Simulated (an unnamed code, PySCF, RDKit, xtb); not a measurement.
# SiSbNH6: from the formula to a structure

Given the formula SiSbNH6 and nothing else, which arrangement of the atoms is the most stable in the gas at 298.15 K, and what are its properties?

Plan: many cheap relaxations first (GFN2-xTB), then density-functional screening, relaxation at r2SCAN-D4/def2-SVP, vibrations and a final energy. The numbers are computed, not measured.

6 further runs of the same task are left out: 6 set aside as unsound or not needed.

## Step 1: Drawing up candidates

A program enumerates the bonding patterns with one Lewis structure each (two rings at most, one unusual centre or charged pair), with their diastereomers. O–O, O–halogen and N–halogen bonds and N–N–N chains are not drawn. That gives 11 candidates.

| label | SMILES | spin |
| --- | --- | --- |
| c067 | [NH3+][Sb-][SiH3] | singlet |
| c119 | [NH-][SbH2+][SiH3] | singlet |
| c163 | [SiH2-][NH2+][SbH2] | singlet |
| c274 | N[SiH2][SbH2] | singlet |
| c320 | N[SiH-][SbH3+] | singlet |
| c431 | [NH3+][SiH-][SbH2] | singlet |
| c606 | [SiH3][N-][SbH3+] | singlet |
| c676 | [SiH3][NH2+][SbH-] | singlet |
| c733 | [NH2][SbH2+][SiH2-] | singlet |
| c864 | [SiH3][NH][SbH2] | singlet |
| c898 | [NH2][SbH][SiH3] | singlet |

Candidates are built by distance geometry, with a force field where one applies, in up to four conformers (letters a to d). 10 starts with atoms placed at random are added, to find patterns that the rules miss.

## Step 2: Search with GFN2-xTB

All 21 starts are relaxed the same way. One of them, c864a (enumerated, embedded by distance geometry and UFF), in full:

start.xyz reads:

```xyz
9
c864a
N     -2.606356     0.880375     0.098831
Sb    -0.562757     0.815935     0.731935
Si    -2.583067     1.210276    -1.665648
H     -1.854442     0.157921    -2.401906
H     -4.027015     1.208169    -2.162925
H     -1.992516     2.541791    -1.881599
H     -3.009938    -0.070214     0.206281
H     -0.352397    -0.762060    -0.051366
H     -1.070561     0.041535     2.256167
```

The run is started by

```bash
$ xtb start.xyz --gfn 2 --opt
```

What it wrote, shortened:

```text
* xtb version 6.7.1
[...]
          :  # basis functions                  30          :
[...]
          :  # electrons                        20          :
[...]
          :  Hamiltonian                  GFN2-xTB          :
[...]
          :  net charge                          0          :
          :  unpaired electrons                  0          :
[...]
   *** convergence criteria satisfied after 13 iterations ***
[...]
   *** GEOMETRY OPTIMIZATION CONVERGED AFTER 15 ITERATIONS ***
[...]
   *** convergence criteria satisfied after 3 iterations ***
[...]
         ::                     SUMMARY                     ::
         :::::::::::::::::::::::::::::::::::::::::::::::::::::
         :: total energy              -9.927479988631 Eh    ::
         :: gradient norm              0.000333445861 Eh/a0 ::
         :: HOMO-LUMO gap              4.299303352790 eV    ::
         ::.................................................::
         :: SCC energy                -9.998552791517 Eh    ::
         :: -> isotropic ES            0.038549462766 Eh    ::
         :: -> anisotropic ES          0.002605886296 Eh    ::
         :: -> anisotropic XC          0.001762190570 Eh    ::
         :: -> dispersion             -0.006209246903 Eh    ::
         :: repulsion energy           0.071072802885 Eh    ::
         :: add. restraining           0.000000000000 Eh    ::
         :: total charge              -0.000000000000 e     ::
         :::::::::::::::::::::::::::::::::::::::::::::::::::::
[...]
        10        2.0000           -0.3735932             -10.1660 (HOMO)
        11                         -0.2155967              -5.8667 (LUMO)
[...]
          | TOTAL ENERGY               -9.927479988631 Eh   |
          | GRADIENT NORM               0.000333445861 Eh/α |
          | HOMO-LUMO GAP               4.299303352790 eV   |
           -------------------------------------------------
[...]
```

## Step 3: What the search left

21 of the 21 relaxations converged. 21 distinct structures remain:

| label | start | SMILES after | spin | energy (kcal/mol) | note |
| --- | --- | --- | --- | --- | --- |
| c864a | drawn | [SiH3][NH][SbH2] | singlet | 0.0 |  |
| c274a | drawn | N[SiH2][SbH2] | singlet | 8.5 |  |
| c898a | drawn | [NH2][SbH][SiH3] | singlet | 12.8 |  |
| c676a | drawn | [NH2][SiH3].[SbH] ‡ | singlet | 15.6 | loosely bound |
| c323 | random | [NH2][SiH3].[SbH] ‡ | singlet | 16.5 | loosely bound |
| c402 | random | [NH2][Sb].[SiH4] ‡ | singlet | 19.5 | fell apart |
| c110 | random | [NH2][SiH3].[SbH] ‡ | singlet | 19.5 | fell apart |
| c067a | drawn | [NH3][Sb][SiH3] ‡ | singlet | 26.8 |  |
| c833 | random | N=[SiH2].[SbH3] | singlet | 29.6 | fell apart |
| c383 | random | [H]/[N]=[Sb]/[H].[SiH4] | singlet | 29.9 | fell apart |
| c320a | drawn | [NH2][SiH][SbH3] ‡ | singlet | 34.8 |  |
| c890 | random | [H][H].[SiH2]=[N][SbH2] | singlet | 38.9 | fell apart |
| c733a | drawn | [NH2][SbH2][SiH2] ‡ | singlet | 43.3 |  |
| c606a | drawn | [SiH3][N][SbH3] ‡ | singlet | 45.7 |  |
| c431a | drawn | [NH3][SiH][SbH2] ‡ | singlet | 50.1 |  |
| c163a | drawn | [SiH2][NH2][SbH2] ‡ | singlet | 51.6 |  |
| c119a | drawn | [NH][SbH2][SiH3] ‡ | singlet | 51.7 |  |
| c300 | random | [H][H].[NH][Si][SbH3] ‡ | singlet | 53.7 | fell apart |
| c530 | random | [NH3].[SiH][SbH2] ‡ | singlet | 58.5 | fell apart |
| c426 | random | [H][H].[NH3].[Si][SbH] ‡ | singlet | 78.9 | fell apart |
| c846 | random | [H][H].[N][SbH2][SiH2] ‡ | singlet | 132.1 | fell apart |

‡ marks the bonded skeleton alone, with all bonds drawn single: no Lewis structure was assigned that passes a check against the bond lengths.

## Step 4: Second filter: single points

A choice of the minima (the low ones first, few conformers of a pattern, up to a cap) and the lowest that fell apart get a single point at r2SCAN-D4/def2-SVP on the tight-binding geometry, and one at HF/STO-3G for comparison. The lowest singlets are also tried as triplets at the same geometry (label ending in t). The first, c864a:

input.yaml reads:

```yaml
crystal:
  periodic: [false, false, false]
  atoms:
    - {symbol: "N", position_ang: [-2.400504, 0.774913, -0.086199]}
    - {symbol: Sb, position_ang: [-0.569365, 0.754607, 0.760540]}
    - {symbol: Si, position_ang: [-2.623541, 1.209985, -1.740451]}
    - {symbol: H, position_ang: [-1.969420, 0.307940, -2.700022]}
    - {symbol: H, position_ang: [-4.070459, 1.194369, -1.943488]}
    - {symbol: H, position_ang: [-2.029781, 2.540420, -1.866217]}
    - {symbol: H, position_ang: [-2.975634, 0.002962, 0.217532]}
    - {symbol: H, position_ang: [-0.207454, -0.861066, 0.284101]}
    - {symbol: H, position_ang: [-1.212891, 0.099596, 2.203973]}
basis:
  gaussian: {orbitals: def2-SVP}
magnetization: {spin_polarized: false, initial_magnetization: 0}
hamiltonian: {xc: {name: r2SCAN}, dispersion: d4}
scf: {lower_state_search: "off"}
```

The run is started by

```bash
$ dft run input.yaml --threads 2 --pin off --max-ram 4350MiB --events-out events.jsonl --progress --plain --runs-dir runs
```

What it wrote, shortened:

```text
Warning: RAYON_NUM_THREADS=2 ignored (pool sized by the plan → 2); use --threads N
Functional definition: r2SCAN
  name "r2SCAN"
[...]
1032 factors; their error is unknown
[...]
mean field -15999.78176038 eV, -587.9811346525 hartree, gradient 5.3e-6 eV, S^2 0.000000; 0 other end points of the search recorded, 0 dependent functions left out
reference -15999.78177101 eV, -587.9811350430 hartree; 25, 25 occupied and 63, 63 virtual orbitals, 1032 factors
Total energy: -15999.82946196 eV, -587.9828876531 hartree
Checks for a lower state left out: stability, starts, cluster_reference, orbital_swaps, neighbouring_geometries, increment
```

Run time: 1.1 s. Hardware: 2 threads of Arm Neoverse V2, shared host.

Relative energies in kcal/mol, each column from its lowest structure that stays in one piece:

| label | SMILES | spin | GFN2-xTB | HF/STO-3G | r2SCAN-D4/def2-SVP |
| --- | --- | --- | --- | --- | --- |
| c274a | N[SiH2][SbH2] | singlet | 8.5 | 0.0 | 0.0 |
| c864a | [SiH3][NH][SbH2] | singlet | 0.0 | 11.3 | 14.9 |
| c898a | [NH2][SbH][SiH3] | singlet | 12.8 | 8.3 | 20.1 |
| c067a | [NH3][Sb][SiH3] ‡ | singlet | 26.8 | 38.3 | 21.6 |
| c323 | [NH2][SiH3].[SbH] ‡ | singlet | 16.5 | 49.8 | 32.1 |
| c676a | [NH2][SiH3].[SbH] ‡ | singlet | 15.6 | 50.5 | 32.5 |
| c402 | [NH2][Sb].[SiH4] ‡ | singlet | 19.5 | 63.2 | 52.8 |
| c898at | [NH2][SbH][SiH3] | triplet | – | – | 98.5 |
| c274at | N[SiH2][SbH2] | triplet | – | – | 113.8 |
| c864at | [SiH3][NH][SbH2] | triplet | – | – | 116.2 |

‡ marks the bonded skeleton alone, with all bonds drawn single: no Lewis structure was assigned that passes a check against the bond lengths.

## Step 5: Patterns that tight binding lost

Some ordinary bonding patterns rearranged or fell apart under GFN2-xTB. Their starts are relaxed at r2SCAN-D4/def2-SVP instead (label ending in r). The first, c676ar:

input.yaml reads:

```yaml
crystal:
  periodic: [false, false, false]
  atoms:
    - {symbol: "N", position_ang: [-2.397390, 0.646190, -0.059192]}
    - {symbol: Sb, position_ang: [-0.625913, 0.889217, 1.011909]}
    - {symbol: Si, position_ang: [-1.987126, 0.660936, -1.796406]}
    - {symbol: H, position_ang: [-3.221327, 0.468767, -2.629413]}
    - {symbol: H, position_ang: [-1.061920, -0.540273, -2.102102]}
    - {symbol: H, position_ang: [-1.350233, 1.923680, -2.163450]}
    - {symbol: H, position_ang: [-2.845323, -0.262968, 0.199310]}
    - {symbol: H, position_ang: [-3.047753, 1.450745, 0.075099]}
    - {symbol: H, position_ang: [-1.467556, 0.827792, 2.532115]}
basis:
  gaussian:
    orbitals: def2-SVP
hamiltonian:
  xc: {name: r2SCAN}
  dispersion: d4
scf:
  lower_state_search: "off"
relax:
  f_tol: 0.01
```

The run is started by

```bash
$ dft run input.yaml --threads 2 --pin off --max-ram 4350MiB --events-out events.jsonl --progress --plain --runs-dir runs
```

What it wrote, shortened:

```text
Warning: RAYON_NUM_THREADS=2 ignored (pool sized by the plan → 2); use --threads N
[...]
Functional definition: r2SCAN
  name "r2SCAN"
[...]
1032 factors; their error is unknown
[...]
mean field -15998.78568397 eV, -587.9445295196 hartree, gradient 3.8e-6 eV, S^2 0.000000; 0 other end points of the search recorded, 0 dependent functions left out
[...]
reference -15998.78569410 eV, -587.9445298917 hartree; 25, 25 occupied and 63, 63 virtual orbitals, 1032 factors
[...]
Atom 5 at    -1.302625     2.054659    -1.600460 Å, force    -0.000245    -0.000248     0.000798 eV/Å
Atom 6 at    -3.019261    -0.626077    -0.015072 Å, force     0.000038    -0.000053     0.000226 eV/Å
Atom 7 at    -3.256185     0.959009     0.321630 Å, force    -0.000805    -0.000116    -0.000209 eV/Å
Atom 8 at    -1.015713     1.976689     1.490354 Å, force     0.000187     0.000140    -0.000472 eV/Å
Dipole moment:    -0.704968    -0.051612    -0.548103 e Å
Checks for a lower state left out: stability, starts, cluster_reference, orbital_swaps, neighbouring_geometries, increment
```

Wall time 47 s (2 threads of Arm Neoverse V2, shared host).

Energies at r2SCAN-D4/def2-SVP after that relaxation, from the lowest structure of the screen (which was not relaxed at this level):

| label | SMILES | spin | energy (kcal/mol) |
| --- | --- | --- | --- |
| c676ar | [SiH3][NH2][SbH] ‡ | singlet | 24.4 |

‡ marks the bonded skeleton alone, with all bonds drawn single: no Lewis structure was assigned that passes a check against the bond lengths.

## Step 6: Refinement at r2SCAN-D4/def2-SVP

3 candidates are relaxed at r2SCAN-D4/def2-SVP (chosen among the lowest in one piece). The first, c274a:

input.yaml reads:

```yaml
crystal:
  periodic: [false, false, false]
  atoms:
    - symbol: N
      position_ang: [-2.875773, -0.065631, -1.305144]
    - symbol: Sb
      position_ang: [-0.431902, 1.136067, 0.883991]
    - symbol: Si
      position_ang: [-2.489242, 1.436857, -0.560144]
    - symbol: H
      position_ang: [-3.618034, -0.114738, -1.985100]
    - symbol: H
      position_ang: [-2.123646, -0.681679, -1.568905]
    - symbol: H
      position_ang: [-2.258758, 2.535744, -1.511622]
    - symbol: H
      position_ang: [-3.675795, 1.788239, 0.218723]
    - symbol: H
      position_ang: [0.397559, 0.419984, -0.416316]
    - symbol: H
      position_ang: [-0.935362, -0.413370, 1.339794]
basis:
  gaussian:
    orbitals: def2-SVP
scf:
  lower_state_search: "off"
relax:
  f_tol: 0.003
hamiltonian:
  xc: r2scan
  dispersion: d4
```

The run is started by

```bash
$ dft run input.yaml --threads 2 --pin off --max-ram 4350MiB --events-out events.jsonl --progress --plain --runs-dir runs
```

What it wrote:

```text
Warning: RAYON_NUM_THREADS=2 ignored (pool sized by the plan → 2); use --threads N
The last accepted step is kept in runs//last_step.txt (removed where the run ends without a failure and the disk answers)
Functional definition: r2SCAN
  name "r2SCAN"
  parameter k0 = 0.174
  parameter k1 = 0.065
  parameter a1 = 4.9479
  exchange = r2scan_x(k0 = k0, k1 = k1, a1 = a1)
  correlation = r2scan_c
these checks for a lower state are left out or cut short: stability, starts, cluster_reference, orbital_swaps, neighbouring_geometries, increment
1032 factors; their error is unknown
mean field evaluation 1: about -15994.3073 eV, gradient 5.5e1 eV
mean field evaluation 2: about -15934.1164 eV, gradient 1.2e2 eV
mean field evaluation 4: about -16000.1086 eV, gradient 1.2e1 eV
mean field evaluation 8: about -16000.4781 eV, gradient 2.2e-1 eV
mean field evaluation 16: about -16000.4299 eV, gradient 1.2e-4 eV
mean field -16000.42988356 eV, -588.0049527398 hartree, gradient 3.7e-6 eV, S^2 0.000000; 0 other end points of the search recorded, 0 dependent functions left out
the calculation of the forces begins
reference -16000.42989367 eV, -588.0049531114 hartree; 25, 25 occupied and 63, 63 virtual orbitals, 1032 factors
relax step   1: F+E_penalty+E_count = -16000.47676470 eV  Δ(F+E_penalty+E_count) = +0.000e0 eV  max|allowed force component| = 5.579e-1 eV/Å  Δτ_max = 0.0000 Å  (17 SCF iters, accepted)
these checks for a lower state are left out or cut short: stability, starts, cluster_reference, orbital_swaps, neighbouring_geometries, increment
1032 factors; their error is unknown
mean field -16000.45826016 eV, -588.0059955606 hartree, gradient 2.5e-6 eV, S^2 0.000000; 0 other end points of the search recorded, 0 dependent functions left out
the calculation of the forces begins
reference -16000.45827037 eV, -588.0059959358 hartree; 25, 25 occupied and 63, 63 virtual orbitals, 1032 factors
relax step   2: F+E_penalty+E_count = -16000.50462477 eV  Δ(F+E_penalty+E_count) = -2.786e-2 eV  max|allowed force component| = 4.664e-1 eV/Å  Δτ_max = 0.1882 Å  (18 SCF iters, accepted)
these checks for a lower state are left out or cut short: stability, starts, cluster_reference, orbital_swaps, neighbouring_geometries, increment
1032 factors; their error is unknown
mean field evaluation 32: about -16000.5066 eV, gradient 7.5e-5 eV
mean field -16000.50660832 eV, -588.0077723229 hartree, gradient 2.8e-6 eV, S^2 0.000000; 0 other end points of the search recorded, 0 dependent functions left out
the calculation of the forces begins
reference -16000.50661854 eV, -588.0077726985 hartree; 25, 25 occupied and 63, 63 virtual orbitals, 1032 factors
relax step   3: F+E_penalty+E_count = -16000.55337770 eV  Δ(F+E_penalty+E_count) = -4.875e-2 eV  max|allowed force component| = 2.579e-1 eV/Å  Δτ_max = 0.1473 Å  (17 SCF iters, accepted)
[... from here on, the SCF cycles and remarks between the steps are left out ...]
relax step   4: F+E_penalty+E_count = -16000.55385403 eV  Δ(F+E_penalty+E_count) = -4.763e-4 eV  max|allowed force component| = 5.538e-1 eV/Å  Δτ_max = 0.1888 Å  (18 SCF iters, accepted)
relax step   5: F+E_penalty+E_count = -16000.56442126 eV  Δ(F+E_penalty+E_count) = -1.057e-2 eV  max|allowed force component| = 2.666e-1 eV/Å  Δτ_max = 0.0997 Å  (18 SCF iters, accepted)
relax step   6: F+E_penalty+E_count = -16000.56542762 eV  Δ(F+E_penalty+E_count) = -1.006e-3 eV  max|allowed force component| = 6.708e-2 eV/Å  Δτ_max = 0.0102 Å  (19 SCF iters, accepted)
relax step   7: F+E_penalty+E_count = -16000.56591343 eV  Δ(F+E_penalty+E_count) = -4.858e-4 eV  max|allowed force component| = 2.747e-2 eV/Å  Δτ_max = 0.0312 Å  (18 SCF iters, accepted)
relax step   8: F+E_penalty+E_count = -16000.56565016 eV  Δ(F+E_penalty+E_count) = +2.633e-4 eV  max|allowed force component| = 6.271e-2 eV/Å  Δτ_max = 0.0199 Å  (18 SCF iters, rejected (line search))
relax step   9: F+E_penalty+E_count = -16000.56619198 eV  Δ(F+E_penalty+E_count) = -2.785e-4 eV  max|allowed force component| = 1.294e-2 eV/Å  Δτ_max = 0.0096 Å  (19 SCF iters, accepted)
relax step  10: F+E_penalty+E_count = -16000.56635407 eV  Δ(F+E_penalty+E_count) = -1.621e-4 eV  max|allowed force component| = 2.293e-2 eV/Å  Δτ_max = 0.0151 Å  (19 SCF iters, accepted)
relax step  11: F+E_penalty+E_count = -16000.56639819 eV  Δ(F+E_penalty+E_count) = -4.413e-5 eV  max|allowed force component| = 2.153e-2 eV/Å  Δτ_max = 0.0149 Å  (19 SCF iters, accepted)
relax step  12: F+E_penalty+E_count = -16000.56642751 eV  Δ(F+E_penalty+E_count) = -2.932e-5 eV  max|allowed force component| = 3.419e-3 eV/Å  Δτ_max = 0.0060 Å  (12 SCF iters, accepted)
relax step  13: F+E_penalty+E_count = -16000.56641600 eV  Δ(F+E_penalty+E_count) = +1.151e-5 eV  max|allowed force component| = 9.039e-3 eV/Å  Δτ_max = 0.0074 Å  (13 SCF iters, rejected (line search))
relax step  14: F+E_penalty+E_count = -16000.56643299 eV  Δ(F+E_penalty+E_count) = -5.477e-6 eV  max|allowed force component| = 2.168e-3 eV/Å  Δτ_max = 0.0036 Å  (12 SCF iters, accepted)
relax step  15: F+E_penalty+E_count = -16000.56642741 eV  Δ(F+E_penalty+E_count) = +5.581e-6 eV  max|allowed force component| = 4.844e-3 eV/Å  Δτ_max = 0.0033 Å  (12 SCF iters, rejected (line search))
these checks for a lower state are left out or cut short: stability, starts, cluster_reference, orbital_swaps, neighbouring_geometries, increment
1032 factors; their error is unknown
mean field -16000.51989218 eV, -588.0082604957 hartree, gradient 2.4e-6 eV, S^2 0.000000; 0 other end points of the search recorded, 0 dependent functions left out
the calculation of the forces begins
reference -16000.51990239 eV, -588.0082608710 hartree; 25, 25 occupied and 63, 63 virtual orbitals, 1032 factors
relax step  16: F+E_penalty+E_count = -16000.56643449 eV  Δ(F+E_penalty+E_count) = -1.506e-6 eV  max|allowed force component| = 2.443e-3 eV/Å  Δτ_max = 0.0016 Å  (12 SCF iters, accepted)
Total energy: -16000.56644471 eV, -588.0099712695 hartree
Atom 0 at    -2.875950    -0.111164    -1.343183 Å, force    -0.000753    -0.002443    -0.001909 eV/Å
Atom 1 at    -0.420553     1.149458     0.947092 Å, force    -0.000046    -0.000003     0.000158 eV/Å
Atom 2 at    -2.485887     1.401945    -0.591545 Å, force    -0.000197     0.000738     0.001126 eV/Å
Atom 3 at    -3.754474    -0.204996    -1.846594 Å, force     0.000726     0.000804     0.000829 eV/Å
Atom 4 at    -2.142117    -0.637144    -1.808359 Å, force    -0.000114     0.000304     0.000506 eV/Å
Atom 5 at    -2.164426     2.551799    -1.508846 Å, force     0.000138     0.000251    -0.000232 eV/Å
Atom 6 at    -3.672058     1.821857     0.215377 Å, force     0.000389     0.000038    -0.000173 eV/Å
Atom 7 at     0.453998     0.487047    -0.378639 Å, force    -0.000027     0.000164    -0.000131 eV/Å
Atom 8 at    -0.949485    -0.417330     1.409975 Å, force    -0.000116     0.000147    -0.000175 eV/Å
Dipole moment:    -0.112050    -0.134208    -0.275142 e Å
Checks for a lower state left out: stability, starts, cluster_reference, orbital_swaps, neighbouring_geometries, increment
```

It took 23 s on 2 threads of Arm Neoverse V2, shared host.

Energy change by step (eV): 0.0000, -0.0279, -0.0766, -0.0771, -0.0877, -0.0887, -0.0891, -0.0889, -0.0894, -0.0896, -0.0896, -0.0897, -0.0897, -0.0897, -0.0897, -0.0897.

After the run. Bond lengths: N1–Si3 1.734 Å, Sb2–Si3 2.588 Å, N1–H4 1.017 Å, N1–H5 1.016 Å, Si3–H6 1.506 Å, Si3–H7 1.495 Å, Sb2–H8 1.721 Å, Sb2–H9 1.717 Å. Some angles: N1–Si3–Sb2 110.6°, N1–Si3–H6 116.8°, N1–Si3–H7 107.5°, Sb2–Si3–H6 105.4°, Sb2–Si3–H7 109.9°, Si3–N1–H4 119.3°, Si3–N1–H5 119.2°, Si3–Sb2–H8 89.1°, Si3–Sb2–H9 90.2°, H6–Si3–H7 106.5°.

## Step 7: The relaxed candidates

| label | spin | r2SCAN-D4/def2-SVP (kcal/mol) | r2SCAN-D4/def2-SVP, relaxed (kcal/mol) | time |
| --- | --- | --- | --- | --- |
| c274a | singlet | 0.0 | 0.0 | 23 s |
| c864a | singlet | 14.9 | 13.6 | 35 s |
| c898a | singlet | 20.1 | 17.7 | 39 s |

c274a: Bond lengths: N1–Si3 1.734 Å, Sb2–Si3 2.588 Å, N1–H4 1.017 Å, N1–H5 1.016 Å, Si3–H6 1.506 Å, Si3–H7 1.495 Å, Sb2–H8 1.721 Å, Sb2–H9 1.717 Å. Some angles: N1–Si3–Sb2 110.6°, N1–Si3–H6 116.8°, N1–Si3–H7 107.5°, Sb2–Si3–H6 105.4°, Sb2–Si3–H7 109.9°, Si3–N1–H4 119.3°, Si3–N1–H5 119.2°, Si3–Sb2–H8 89.1°, Si3–Sb2–H9 90.2°, H6–Si3–H7 106.5°.

c864a: Bond lengths: N1–Sb2 2.057 Å, N1–Si3 1.733 Å, Si3–H4 1.501 Å, Si3–H5 1.498 Å, Si3–H6 1.494 Å, N1–H7 1.018 Å, Sb2–H8 1.730 Å, Sb2–H9 1.727 Å. Some angles: Sb2–N1–Si3 126.1°, N1–Sb2–H8 96.4°, N1–Sb2–H9 95.1°, Sb2–N1–H7 115.0°, Si3–N1–H7 118.4°, N1–Si3–H4 114.2°, N1–Si3–H5 111.8°, N1–Si3–H6 106.8°, H8–Sb2–H9 89.1°, H4–Si3–H5 106.5°.

c898a: Bond lengths: N1–Sb2 2.084 Å, Sb2–Si3 2.585 Å, N1–H4 1.022 Å, N1–H5 1.022 Å, Sb2–H6 1.737 Å, Si3–H7 1.496 Å, Si3–H8 1.496 Å, Si3–H9 1.493 Å. Some angles: N1–Sb2–Si3 89.9°, N1–Sb2–H6 100.2°, Si3–Sb2–H6 89.9°, Sb2–N1–H4 111.4°, Sb2–N1–H5 109.3°, Sb2–Si3–H7 110.8°, Sb2–Si3–H8 110.1°, Sb2–Si3–H9 109.4°, H4–N1–H5 106.4°, H7–Si3–H8 108.9°.

(Part 1 of 2 ends here.)
